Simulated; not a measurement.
This script for an atomisation energy of C2H2AlF, SMILES F[C]1=[CH][AlH]1 with the Python package of the program (0.2.0) holds a mistake.

The script reads `c2h2alf.xyz`:
```text
6

F    -0.41840   -2.06500    0.93000
C    -0.10900   -0.83420    0.37080
C     0.92600    0.04010   -0.06410
Al   -0.61940    0.75430   -0.32660
H     2.02840    0.19160   -0.16960
H    -1.76550    1.84930   -0.78670
```

Script `tae.py`:
```python
from collections import Counter

import dft


def energy_of(molecule, charge=0, unpaired=0):
    calc = (
        molecule.calculation()
        .basis(gaussian="def2-SVP")
        .functional("cam_b3lyp")
        .hubbard("F", "p", u_eff=4.0)
    )
    if charge:
        calc = calc.charge(charge)
    if unpaired:
        calc = calc.spin("collinear", total=unpaired)
    report = calc.run(threads=1).report
    if report["published_state_doubts"]:
        print("  doubts:", report["published_state_doubts"])
    return report["free_energy_ev"]


def main() -> None:
    c2h2alf = dft.Crystal.molecule_from_extxyz("c2h2alf.xyz")

    unpaired = {"F": 1, "C": 2, "Al": 1, "H": 1}
    counts = Counter(site.symbol for site in c2h2alf.cartesian_sites)
    atom_energy = {s: energy_of(dft.Crystal.molecule().atom(s, (0, 0, 0)), 0, unpaired[s]) for s in counts}
    whole = energy_of(c2h2alf, 0, 0)
    for s, e in atom_energy.items():
        print(f"{s:2s} x{counts[s]}  {e:14.5f} eV")
    print(f"C2H2AlF: {whole:.5f} eV")
    split = sum(counts[s] * e for s, e in atom_energy.items()) - whole
    print(f"atomisation energy (no zero-point term): {split:.3f} eV, {split / sum(counts.values()):.3f} eV an atom")


if __name__ == "__main__":
    main()
```

Output of `python tae.py`:
```text
Traceback (most recent call last):
  File "tae.py", line 38, in <module>
    main()
    ~~~~^^
  File "tae.py", line 28, in main
    atom_energy = {s: energy_of(dft.Crystal.molecule().atom(s, (0, 0, 0)), 0, unpaired[s]) for s in counts}
                      ~~~~~~~~~^^^^^^^^^^^^^^^^^^^^^^^^^^^^^^^^^^^^^^^^^^^^^^^^^^^^^^^^^^^^^^
  File "tae.py", line 17, in energy_of
    report = calc.run(threads=1).report
             ~~~~~~~~^^^^^^^^^^^
  ...
dft.RefusalError: invalid value for `basis.gaussian`: such a run doesn't read hamiltonian.hubbard; remove what it names
```
(Library frames cut from the traceback.)

What is wrong, and how is it mended?

The fault: a Hubbard U isn't read in a Gaussian basis. Mended:

```diff
--- before
+++ after
@@ -10,3 +10,2 @@
         .functional("cam_b3lyp")
-        .hubbard("F", "p", u_eff=4.0)
     )
```

With that change:

```console
$ python tae.py
F  x1     -2710.70462 eV
C  x2     -1028.36030 eV
Al x1     -6592.82002 eV
H  x2       -13.54842 eV
C2H2AlF: -11409.17824 eV
atomisation energy (no zero-point term): 21.836 eV, 3.639 eV an atom
```

Total energies depend on the basis set; only differences at equal settings carry meaning. The geometry is a force-field or estimated start, not a minimum of this method, and the basis set is short of its limit. All parts are taken at fixed geometry, without zero-point energy. Finished in 3 s on 1 thread of Arm Neoverse V1, with other jobs on the host, peak memory 0.19 GiB.

(Lines on the test bed's own set-up are left out of the output.)
